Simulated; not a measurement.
# Hg3SI: what a guessed cell relaxes into

The task: take a trial cell of Hg3SI to zero force and stress.

Computed with an electronic-structure code (DFT PBE, scalar-relativistic, plane waves, PAW, unless a step's input says otherwise).

### 1 The starting structure

It takes space group Fm-3m (No. 225, cubic). Conventional cell: a = 9.908 Å, b = 9.908 Å, c = 9.908 Å, α = 90.00°, β = 90.00°, γ = 90.00°. Hg (site symmetry 4mm) is surrounded by 2 I at 2.14 to 2.82 Å. Around S (site symmetry -43m) lie 12 Hg at 3.52 Å. I (site symmetry m-3m) has 6 Hg at 2.82 Å in its first shell of neighbours. Around I (site symmetry m-3m) lie 6 Hg at 2.14 Å.

As a file:

```cif
data_structure
_symmetry_space_group_name_H-M 'P 1'
_symmetry_Int_Tables_number 1
_cell_length_a 7.0061
_cell_length_b 7.0061
_cell_length_c 7.0061
_cell_angle_alpha 60.000
_cell_angle_beta 60.000
_cell_angle_gamma 60.000
_cell_volume 243.18
loop_
_atom_site_label
_atom_site_type_symbol
_atom_site_fract_x
_atom_site_fract_y
_atom_site_fract_z
_atom_site_occupancy
Hg1 Hg 0.28432 0.28432 0.71568 1
Hg2 Hg 0.71568 0.71568 0.28432 1
Hg3 Hg 0.71568 0.28432 0.28432 1
Hg4 Hg 0.28432 0.71568 0.71568 1
Hg5 Hg 0.28432 0.71568 0.28432 1
Hg6 Hg 0.71568 0.28432 0.71568 1
S1 S 0.25000 0.25000 0.25000 1
S2 S 0.75000 0.75000 0.75000 1
I1 I 0.00000 0.00000 0.00000 1
I2 I 0.50000 0.50000 0.50000 1
```

Recipe of the guess: TiCdO3 type (Pm-3m) distorted into a subgroup (Fm-3m, No. 225). Its size is a rough estimate.

### 2 A first look at the guess

Contents of input.yaml:

```yaml
crystal:
  lattice:
    - [0.0, 4.9540855, 4.9540855]
    - [4.9540855, 0.0, 4.9540855]
    - [4.9540855, 4.9540855, 0.0]
  atoms:
    - { symbol: Hg, position: [0.28431511, 0.28431511, 0.71568489] }
    - { symbol: Hg, position: [0.71568489, 0.71568489, 0.28431511] }
    - { symbol: Hg, position: [0.71568489, 0.28431511, 0.28431511] }
    - { symbol: Hg, position: [0.28431511, 0.71568489, 0.71568489] }
    - { symbol: Hg, position: [0.28431511, 0.71568489, 0.28431511] }
    - { symbol: Hg, position: [0.71568489, 0.28431511, 0.71568489] }
    - { symbol: S, position: [0.25, 0.25, 0.25] }
    - { symbol: S, position: [0.75, 0.75, 0.75] }
    - { symbol: I, position: [0.0, 0.0, 0.0] }
    - { symbol: I, position: [0.5, 0.5, 0.5] }
basis:
  ecutwfc: 420
kpoints:
  mp_grid: { grid: [4, 4, 4] }
hamiltonian:
  xc: pbe
scf:
  occupations: { method: gaussian, width: 0.1 }
  lower_state_search: "off"
output:
  forces: true
  stress: true
  eigenvalues: true
```

The run is started by

```console
$ dft run input.yaml --threads 1 --pin off --max-ram 2560MiB --backend cpu --events-out ev --progress --plain --runs-dir out
```

Output, shortened:

```text
Warning: RAYON_NUM_THREADS=1 ignored (pool sized by the plan → 1); use --threads N
[...]
Pseudopotentials: kind: paw
Pseudopotential: Hg, paw, valence charge 20, recommended cutoff 420 eV (normal), Hg.paw
Pseudopotential: S, paw, valence charge 6, recommended cutoff 420 eV (normal), S.paw
Pseudopotential: I, paw, valence charge 17, recommended cutoff 420 eV (normal), I.paw
Functional definition: PBE
[...]
Crystal: 10 atoms, lattice volume = 243.176 Å³
Basis set: ecut = 420 eV, 4693 PW (Γ), exchange–correlation on 96×96×96 points (8 copies of the dense FFT grid, shifted against one another)
Bands: 100, of which v1, the nominal top of the filled ones, is band 83 counted from 1 (82 counted from 0)
Symmetry: 48 space group operations
Space group: Fm-3m (ITA 225), of the structure as read, at distance tolerance 6.2e-5 Å
k-points: 8 of 64
[...]
SCF iter   1: F=—  HF=-99680.838216 eV  |F-HF|=—  |Δ(HF+E_count)|=         —  Δρ=1.21e-2  dr2=1.24e0  ethr=1.77e-3  ⟨swp⟩=8.4  Hψ=3942  notcnv=0  defer=10
[...]
SCF iter   8: F=-99680.596641 eV  HF=-99680.596641 eV  |F-HF|=2.30e-9  |Δ(HF+E_count)|=   4.88e-8  Δρ=2.22e-6  dr2=8.89e-9  ethr=6.02e-11  ⟨swp⟩=12.6  Hψ=3555  notcnv=0
[...]
SCF converged after 8 iterations
Free energy (F): -99680.596641 eV
[...]
E sigma→0 (E₀):  -99680.582623 eV
Entropy (-TS):   -0.028036 eV (-2.804 meV/atom)
Fermi energy:    12.669493 eV
[...]
--- Forces (eV/Å), atoms counted from 1 ---
  atom   1  Hg     0.00000000     0.00000000   -16.37187657
  atom   2  Hg    -0.00000000    -0.00000000    16.37187657
  atom   3  Hg   -16.37187657    -0.00000000    -0.00000000
  atom   4  Hg    16.37187657     0.00000000    -0.00000000
  atom   5  Hg     0.00000000   -16.37187657     0.00000000
  atom   6  Hg     0.00000000    16.37187657     0.00000000
  atom   7  S      0.00000000    -0.00000000     0.00000000
  atom   8  S      0.00000000     0.00000000     0.00000000
[...]
--- Stress (GPa, compression-positive) ---
       50.536942       0.000000       0.000000
       -0.000000      50.536942       0.000000
        0.000000       0.000000      50.536942
  P = ⅓ Tr σ = 50.5369 GPa (505.369 kbar)
--- Band table (eV; the first three rows and the last of 8) ---
[...]
```

Wall time 11 s (1 thread of Intel Xeon at 2.70GHz, shared host); peak memory 0.61 GiB.

Read-out: pressure 50.5 GPa, largest force 16.37 eV/Å, gap on this mesh none (metal). A cheap, loose relaxation comes first.

### 3 A loose first relaxation

Edit input.yaml of step 2 so:

```diff
@@ -29 +29,6 @@
   eigenvalues: true
+relax:
+  adjacent_minimum: "off"
+  f_tol: 0.04
+  max_steps: 70
+  cell: { stress_tol: 0.4 }
```

The run is started by

```console
$ dft run input.yaml --threads 1 --pin off --max-ram 2560MiB --backend cpu --events-out ev --progress --plain --runs-dir out
```

Output:

```text
Warning: RAYON_NUM_THREADS=1 ignored (pool sized by the plan → 1); use --threads N
Engine: dft, x86_64-unknown-linux-gnu
[... 5 set-up lines as earlier in the session ...]
  parameter kappa = 0.804
  parameter beta = 0.06672455060314922
  exchange = pbe_x(kappa = kappa, mu = beta*pi^2/3)
  correlation = pbe_c(beta = beta)
Crystal: 10 atoms, lattice volume = 243.176 Å³
Basis set: ecut = 420 eV, 4693 PW (Γ), exchange–correlation on 96×96×96 points (8 copies of the dense FFT grid, shifted against one another)
Bands: 100, of which v1, the nominal top of the filled ones, is band 83 counted from 1 (82 counted from 0)
[... 2 set-up lines as earlier in the session ...]
k-points: 8 of 64
Non-local potential: Hg, projectors of the file, l = 0: 3, l = 1: 2, l = 2: 2, l = 3: 1
Non-local potential: S, projectors of the file, l = 0: 2, l = 1: 2, l = 2: 2
Non-local potential: I, projectors of the file, l = 0: 2, l = 1: 2, l = 2: 2, l = 3: 2
PAW form: soft (Blöchl's): semilocal exchange-correlation on the pseudo side does not see the compensation charge
PAW one-centre angular grid: Hg, 590 points (default); XC on 64 Gauss nodes
PAW one-centre angular grid: S, 110 points (default); XC on 64 Gauss nodes
PAW one-centre angular grid: I, 590 points (default); XC on 64 Gauss nodes
Initial density: superposition of atomic densities (neutral atoms: chi_scale 0, normalization atom), corrected by the library's trained network
Initial wavefunctions: pseudopotential atomic-orbital guess
Functional: x = pbe(κ = 0.804, μ = 0.2195149727645171), c = pbe(β = 0.06672455060314922)
SCF iter   1: F=—  HF=-99680.838217 eV  |F-HF|=—  |Δ(HF+E_count)|=         —  Δρ=1.21e-2  dr2=1.24e0  ethr=1.77e-3  ⟨swp⟩=8.4  Hψ=3942  notcnv=0  defer=10
preconditioner: auto → LDOS  [insulator: Δε(μ)=0.126 eV  Ē_g=12.086 eV  σ=0.100 eV  W_gap=0.53  n_scr=64 (ndim 8)  ℏωp=23.6 eV  f_vac=0.021  D(μ)=4.89/eV (n_scr^D=26)  ε∞_Penn≈4.8  β→1.0]
SCF iter   2: F=—  HF=-99680.764021 eV  |F-HF|=—  |Δ(HF+E_count)|=   7.42e-2  Δρ=1.19e-2  dr2=5.85e-1  ethr=7.48e-4  ⟨swp⟩=3.6  Hψ=1767  notcnv=0  defer=78
SCF iter   3: F=—  HF=-99680.600224 eV  |F-HF|=—  |Δ(HF+E_count)|=   1.64e-1  Δρ=1.83e-3  dr2=2.34e-2  ethr=3.52e-4  ⟨swp⟩=2.6  Hψ=1239  notcnv=0  defer=78
SCF iter   4: F=—  HF=-99680.596931 eV  |F-HF|=—  |Δ(HF+E_count)|=   3.29e-3  Δρ=5.06e-4  dr2=5.30e-4  ethr=1.41e-5  ⟨swp⟩=2.5  Hψ=1288  notcnv=0  defer=78
SCF iter   5: F=—  HF=-99680.596950 eV  |F-HF|=—  |Δ(HF+E_count)|=   1.92e-5  Δρ=1.81e-4  dr2=1.05e-4  ethr=3.19e-7  ⟨swp⟩=2.0  Hψ=1381  notcnv=0  defer=78
SCF iter   6: F=—  HF=-99680.596907 eV  |F-HF|=—  |Δ(HF+E_count)|=   4.33e-5  Δρ=5.12e-5  dr2=5.94e-6  ethr=6.32e-8  ⟨swp⟩=2.0  Hψ=1099  notcnv=0  defer=78
SCF iter   7: F=—  HF=-99680.596641 eV  |F-HF|=—  |Δ(HF+E_count)|=   2.66e-4  Δρ=1.08e-5  dr2=2.18e-7  ethr=3.58e-9  ⟨swp⟩=2.1  Hψ=1197  notcnv=0  defer=78
SCF iter   8: F=-99680.596641 eV  HF=-99680.596641 eV  |F-HF|=2.33e-9  |Δ(HF+E_count)|=   4.79e-8  Δρ=2.22e-6  dr2=8.86e-9  ethr=6.02e-11  ⟨swp⟩=13.2  Hψ=4339  notcnv=0
SCF 1 converged in 8 iterations: F = -99680.596641 eV  dr2 = 8.86e-9
relax step   1: F+E_penalty+E_count = -99680.59664096 eV  Δ(F+E_penalty+E_count) = +0.000e0 eV  max|allowed force component| = 1.637e1 eV/Å  Δτ_max = 0.0000 Å  P = +50.537 GPa  Ω = 243.176 Å³  (8 SCF iters, dr2 threshold 1.00e-7 eV, accepted)
[... from here on, the SCF cycles and remarks between the steps are left out ...]
relax step   2: F+E_penalty+E_count = -99695.99085825 eV  Δ(F+E_penalty+E_count) = -1.539e1 eV  max|allowed force component| = 4.804e0 eV/Å  Δτ_max = 0.1931 Å  P = +23.480 GPa  Ω = 261.078 Å³  energy of the carried Pulay correction = -5.985e-3 eV  (8 SCF iters, dr2 threshold 1.00e-6 eV, accepted)
relax step   3: F+E_penalty+E_count = -99700.70154131 eV  Δ(F+E_penalty+E_count) = -4.711e0 eV  max|allowed force component| = 2.477e0 eV/Å  Δτ_max = 0.0346 Å  P = +10.430 GPa  Ω = 300.202 Å³  energy of the carried Pulay correction = -1.770e-2 eV  (7 SCF iters, dr2 threshold 1.00e-6 eV, accepted)
relax step   4: F+E_penalty+E_count = -99702.83719917 eV  Δ(F+E_penalty+E_count) = -2.136e0 eV  max|allowed force component| = 9.675e-1 eV/Å  Δτ_max = 0.0494 Å  P = +3.558 GPa  Ω = 338.982 Å³  energy of the carried Pulay correction = -2.778e-2 eV  (7 SCF iters, dr2 threshold 1.00e-6 eV, accepted)
relax step   5: F+E_penalty+E_count = -99703.23042892 eV  Δ(F+E_penalty+E_count) = -3.932e-1 eV  max|allowed force component| = 2.073e-2 eV/Å  Δτ_max = 0.0609 Å  P = -1.825 GPa  Ω = 386.568 Å³  energy of the carried Pulay correction = -3.850e-2 eV  (8 SCF iters, dr2 threshold 1.00e-6 eV, accepted)
relax step   6: F+E_penalty+E_count = -99703.33276248 eV  Δ(F+E_penalty+E_count) = -1.023e-1 eV  max|allowed force component| = 6.755e-3 eV/Å  Δτ_max = 0.0014 Å  P = +0.299 GPa  Ω = 366.053 Å³  energy of the carried Pulay correction = -3.408e-2 eV  (6 SCF iters, dr2 threshold 1.00e-6 eV, accepted)
relax step   7: F+E_penalty+E_count = -99703.59536897 eV  Δ(F+E_penalty+E_count) = -2.626e-1 eV  max|allowed force component| = 6.770e-3 eV/Å  Δτ_max = 0.0000 Å  P = +1.825 GPa  Ω = 366.053 Å³  stress off target by 1.82e0 GPa  SCF on the basis re-selected at this cell (its energy is not comparable with the rows above)  (8 SCF iters)
relax step   8: F+E_penalty+E_count = -99703.73624121 eV  Δ(F+E_penalty+E_count) = -1.409e-1 eV  max|allowed force component| = 9.998e-4 eV/Å  Δτ_max = 0.0005 Å  P = +0.986 GPa  Ω = 382.687 Å³  energy of the carried Pulay correction = -2.689e-3 eV  (7 SCF iters, dr2 threshold 1.00e-6 eV, accepted)
relax step   9: F+E_penalty+E_count = -99703.81145436 eV  Δ(F+E_penalty+E_count) = -7.521e-2 eV  max|allowed force component| = 8.669e-4 eV/Å  Δτ_max = 0.0002 Å  P = +0.236 GPa  Ω = 404.245 Å³  energy of the carried Pulay correction = -6.072e-3 eV  (6 SCF iters, dr2 threshold 1.00e-6 eV, accepted)
relax step  10: F+E_penalty+E_count = -99703.81575592 eV  Δ(F+E_penalty+E_count) = -4.302e-3 eV  max|allowed force component| = 8.317e-4 eV/Å  Δτ_max = 0.0000 Å  P = +0.221 GPa  Ω = 404.245 Å³  stress off target by 2.21e-1 GPa  SCF on the basis re-selected at this cell (its energy is not comparable with the rows above)  (7 SCF iters)
basis re-selected at this cell: Δ(F+E_penalty+E_count) = -4.302e-3 eV, ΔP = -0.014 GPa vs the last step (what re-selecting the basis moved, of the pressure what is left beyond the Pulay correction that the steps carried, after the strain that the cell walked since its last selection, with what the two solves' SCF thresholds leave and, on support functions, any second-order correction that the steps lacked; it is no measure of the basis error at this ecutwfc). The dense FFT grid was sized anew with the basis: this SCF ran on 60×60×60 points, the steps before it on 54×54×54, so part of this shift can come from that change (see relax.cell in the input reference). This SCF's stress stands 2.21e-1 GPa from its target on what of the cell is left free (relax.cell.stress_tol is 4.00e-1 GPa) and its largest allowed force component is 8.32e-4 eV/Å (relax.f_tol is 4.00e-2 eV/Å): within both
SCF converged after 7 iterations
Free energy (F): -99703.815756 eV
Harris-Foulkes:  -99703.815756 eV  (|F-HF|=3.50e-8)
Internal energy: -99703.771170 eV  (E = F + TS)
E sigma→0 (E₀):  -99703.793463 eV
Entropy (-TS):   -0.044586 eV (-4.459 meV/atom)
Fermi energy:    5.093287 eV
--- Per-component energies (eV) ---
  E_band       = -4265.602762
  E_kinetic    = 4209.534771
  E_local      = -28707.677700  (includes V_loc(G=0)·N_el)
  E_nonlocal   = 311.474584
  E_hartree    = 12706.638567
  E_xc         = -1763.221639
  E_vxc        = -1991.369341  (∫ρ·V_xc dr)
  E_paw        = -70502.822112  (= ΣΔE_a)
  E_vpaw       = -3500.853339  (= ΣTr[D̂ρ^β])
  E_aug_tail   = 0.005561  (compensation charges beyond the density's cutoff)
  E_ewald      = -15957.703203
  E_smearing   = -0.044586  (= −TS)
  E_closure    = -0.000000  (closes the sum)
  Σ components = -99703.815756   (vs F -99703.815756, Δ=0.00e0)
--- Forces (eV/Å), atoms counted from 1 ---
  atom   1  Hg    -0.00000000    -0.00000000     0.00083172
  atom   2  Hg     0.00000000     0.00000000    -0.00083172
  atom   3  Hg     0.00083172     0.00000000     0.00000000
  atom   4  Hg    -0.00083172    -0.00000000    -0.00000000
  atom   5  Hg    -0.00000000     0.00083172    -0.00000000
  atom   6  Hg     0.00000000    -0.00083172     0.00000000
  atom   7  S      0.00000000    -0.00000000    -0.00000000
  atom   8  S     -0.00000000     0.00000000     0.00000000
  atom   9  I     -0.00000000     0.00000000    -0.00000000
  atom  10  I      0.00000000    -0.00000000    -0.00000000
  max |Σ_I F_I| component: 4.33e-19 eV/Å
--- Stress (GPa, compression-positive) ---
        0.221101      -0.000000      -0.000000
       -0.000000       0.221101      -0.000000
       -0.000000       0.000000       0.221101
  P = ⅓ Tr σ = 0.2211 GPa (2.211 kbar)
--- Band table (eV; the first three rows and the last of 8) ---
  k-point 0: bands = ["-109.1945", "-109.1945", "-109.1945", "-109.1945", "-109.1945", "-109.1945", "-57.7297", "-57.7293", "-57.7293", "-57.7293", "-57.7291", "-57.7291", "-57.6137", "-57.6137", "-57.6137", "-57.6135", "-57.6135", "-57.6135", "-57.6135", "-57.6135", "-57.6135", "-57.6133", "-57.6133", "-57.6133", "-41.6121", "-41.6121", "-41.6121", "-41.6115", "-41.6115", "-41.6115", "-41.6092", "-41.6092", "-41.6085", "-41.6085", "-9.4655", "-9.1601", "-5.0263", "-5.0070", "-2.4641", "-2.4641", "-2.4641", "-1.3507", "-1.3507", "-1.3507", "-1.3395", "-1.3395", "-1.1697", "-1.1697", "-1.1697", "-1.1510", "-1.1510", "-1.1510", "-1.0140", "-1.0140", "-0.9890", "-0.9694", "-0.9694", "-0.9694", "-0.9146", "-0.9146", "-0.9146", "-0.8820", "-0.8820", "-0.8793", "-0.8793", "-0.8793", "-0.8233", "-0.8110", "0.5041", "0.5041", "0.5041", "0.7697", "0.7697", "0.7697", "2.1176", "2.7529", "2.7529", "4.3753", "4.3753", "4.3753", "4.8047", "4.8047", "4.8047", "6.0601", "6.0601", "6.0601", "7.5800", "7.5800", "7.5800", "9.0030", "9.4045", "9.4045", "9.7505", "9.7505", "9.7505", "10.1114", "10.1114", "10.1114", "11.9312", "11.9312"]
[... 3 lines left out ...]
--- Relaxed structure (8 steps of the walk, 8 accepted, 2 SCFs on fresh bases) ---
  F+E_penalty+E_count = -99703.81575592 eV   max|allowed force component| = 8.317e-4 eV/Å   (the final SCF, on the basis selected at the relaxed cell)
  cell:  # Å, volume = 404.2446 Å³
    - [2.3278045774896037e-33, 5.868648338152709, 5.868648338152709]
    - [5.868648338152709, -1.1756649953796557e-32, 5.868648338152709]
    - [5.868648338152709, 5.868648338152709, -1.3757523148627783e-32]
  atoms:
    - { symbol: Hg, position: [0.24999086725743555, 0.24999086725743555, 0.7500091327425643] }
    - { symbol: Hg, position: [0.7500091327425641, 0.7500091327425641, 0.2499908672574358] }
    - { symbol: Hg, position: [0.7500091327425644, 0.24999086725743552, 0.24999086725743552] }
    - { symbol: Hg, position: [0.2499908672574358, 0.7500091327425641, 0.750009132742564] }
    - { symbol: Hg, position: [0.24999086725743552, 0.7500091327425644, 0.24999086725743552] }
    - { symbol: Hg, position: [0.7500091327425641, 0.2499908672574358, 0.750009132742564] }
    - { symbol: S, position: [0.24999999999999997, 0.24999999999999997, 0.24999999999999997] }
    - { symbol: S, position: [0.7499999999999999, 0.7499999999999999, 0.7499999999999999] }
    - { symbol: I, position: [-1.4170544829804452e-19, -1.1210597048753034e-18, 7.019617380941968e-19] }
    - { symbol: I, position: [0.49999999999999994, 0.49999999999999994, 0.49999999999999994] }
```

Wall time 2.8 min (1 thread of Intel Xeon at 2.70GHz, shared host); peak memory 0.8 GiB.

The steps of the relaxation:

| step | E - E(step 1) (eV/cell) | largest force component (eV/Å) | pressure (GPa) | volume (Å³) |
| --- | --- | --- | --- | --- |
| 1 | 0.0000 | 16.3719 | 50.54 | 243.18 |
| 2 | -15.3942 | 4.8038 | 23.48 | 261.08 |
| 3 | -20.1049 | 2.4771 | 10.43 | 300.20 |
| 4 | -22.2406 | 0.9675 | 3.56 | 338.98 |
| 5 | -22.6338 | 0.0207 | -1.83 | 386.57 |
| 6 | -22.7361 | 0.0068 | 0.30 | 366.05 |
| 7 | -22.9987 | 0.0068 | 1.82 | 366.05 |
| 8 | -23.1396 | 0.0010 | 0.99 | 382.69 |
| 9 | -23.2148 | 0.0009 | 0.24 | 404.24 |
| 10 | -23.2191 | 0.0008 | 0.22 | 404.24 |

Step 1 is the start. Steps 7, 10 each repeat the geometry before them on a plane-wave basis chosen anew, so the energy can jump there without any move.

Lengths and angles in the start's conventional setting:

|  | before | after | change |
| --- | --- | --- | --- |
| a (Å) | 9.908 | 11.737 | +18.5 % |
| b (Å) | 9.908 | 11.737 | +18.5 % |
| c (Å) | 9.908 | 11.737 | +18.5 % |
| volume (Å³/atom) | 24.32 | 40.42 | +66.2 % |
| shortest distance (Å) | 2.137 | 2.934 | +37.3 % |
| space group (0.01 Å) | Fm-3m | Pm-3m | changed |

(Part 1 of 2 ends here.)
